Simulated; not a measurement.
# C7H7CaO: the cost of one run

Program: an electronic-structure code. Level of theory: the levels named in each step. These are calculated values, not measurements.

## Step 1: The structure to begin with

Bond lengths (14 of 17 bonds, heavy atoms first): C1–C2 1.502 Å, C2–C3 1.390 Å, C3–C4 1.386 Å, C4–C5 1.379 Å, C5–C6 1.405 Å, C6–O7 1.307 Å, C6–Ca8 2.602 Å, O7–Ca8 1.951 Å, C2–C9 1.386 Å, C6–C9 1.408 Å, C1–H10 1.091 Å, C1–H11 1.091 Å, C1–H12 1.087 Å, C3–H13 1.080 Å. Angles (14 of 29 angles, heavy atoms first): C1–C2–C3 120.9°, C1–C2–C9 120.0°, C3–C2–C9 119.1°, C2–C3–C4 119.9°, C3–C4–C5 120.9°, C4–C5–C6 120.8°, C5–C6–O7 121.6°, C5–C6–Ca8 129.2°, C5–C6–C9 117.1°, O7–C6–Ca8 46.6°, O7–C6–C9 121.2°, Ca8–C6–C9 93.1°, C6–O7–Ca8 104.3°, C6–Ca8–O7 29.1°.

Structure file:

```xyz
16

C    -3.0718   -0.9065    0.1466
C    -1.9033    0.0268    0.0018
C    -2.0453    1.3901    0.2332
C    -0.9554    2.2332    0.0818
C     0.2771    1.7384   -0.2903
C     0.4529    0.3692   -0.5543
O     1.6183   -0.1201   -0.8866
Ca    2.0675   -1.3293    0.5766
C    -0.6673   -0.4662   -0.3850
H    -3.4524   -1.1834   -0.8374
H    -2.7778   -1.8214    0.6622
H    -3.8787   -0.4342    0.7019
H    -3.0028    1.7901    0.5336
H    -1.0704    3.2926    0.2674
H     1.1311    2.3938   -0.4191
H    -0.5500   -1.5284   -0.6337
```

## Step 2: A rough first relaxation, PBE-D4/def2-SVP

This run stands in another session on the same molecule. It ended at:

```xyz
16

C    -3.2531   -0.8478    0.0704
C    -2.0253    0.0306    0.0285
C    -2.1405    1.4351    0.0944
C    -0.9933    2.2403    0.0194
C     0.2782    1.6698   -0.1180
C     0.4189    0.2622   -0.1827
O     1.6267   -0.3022   -0.3113
Ca    3.4310   -1.1513   -0.4753
C    -0.7464   -0.5383   -0.1068
H    -3.6611   -1.0157   -0.9503
H    -3.0295   -1.8452    0.4989
H    -4.0634   -0.3884    0.6710
H    -3.1339    1.8969    0.2064
H    -1.0915    3.3360    0.0776
H     1.1820    2.2958   -0.1719
H    -0.6273   -1.6331   -0.1516
```

## Step 3: Relaxation, HF/STO-3G

Contents of input.yaml:

```yaml
crystal:
  periodic: [false, false, false]
  atoms:
    - { symbol: C, position_ang: [-3.253092, -0.84778567, 0.07038294] }
    - { symbol: C, position_ang: [-2.02533778, 0.03060042, 0.02848049] }
    - { symbol: C, position_ang: [-2.14048106, 1.4350616, 0.09440886] }
    - { symbol: C, position_ang: [-0.9933307, 2.24028558, 0.01940415] }
    - { symbol: C, position_ang: [0.27823302, 1.66984671, -0.11795041] }
    - { symbol: C, position_ang: [0.41891666, 0.2621531, -0.18265873] }
    - { symbol: O, position_ang: [1.62673414, -0.30220252, -0.31129462] }
    - { symbol: Ca, position_ang: [3.43098581, -1.15127783, -0.47526205] }
    - { symbol: C, position_ang: [-0.74635762, -0.53830135, -0.10678436] }
    - { symbol: H, position_ang: [-3.66107769, -1.01572959, -0.95028854] }
    - { symbol: H, position_ang: [-3.02951628, -1.84519449, 0.49892922] }
    - { symbol: H, position_ang: [-4.063435, -0.38838271, 0.67104079] }
    - { symbol: H, position_ang: [-3.13394986, 1.89689427, 0.20635972] }
    - { symbol: H, position_ang: [-1.0914596, 3.33603711, 0.07758138] }
    - { symbol: H, position_ang: [1.18199424, 2.2958315, -0.17190465] }
    - { symbol: H, position_ang: [-0.62730629, -1.63306612, -0.1515942] }
magnetization:
  spin_polarized: true
  initial_magnetization: 1
basis:
  gaussian: { orbitals: STO-3G }
hamiltonian:
  xc: hf
relax:
  f_tol: 0.004
  max_steps: 150
```

On the command line:

```
dft run input.yaml --threads 4 --pin off --max-ram 10240MiB --backend cpu --events-out ev --progress --plain --runs-dir out
```

**Question.** How long does this run take on 4 threads of Arm Neoverse V2, shared host, and how much memory does it need?

About 14 s, with a peak of 0.28 GiB.
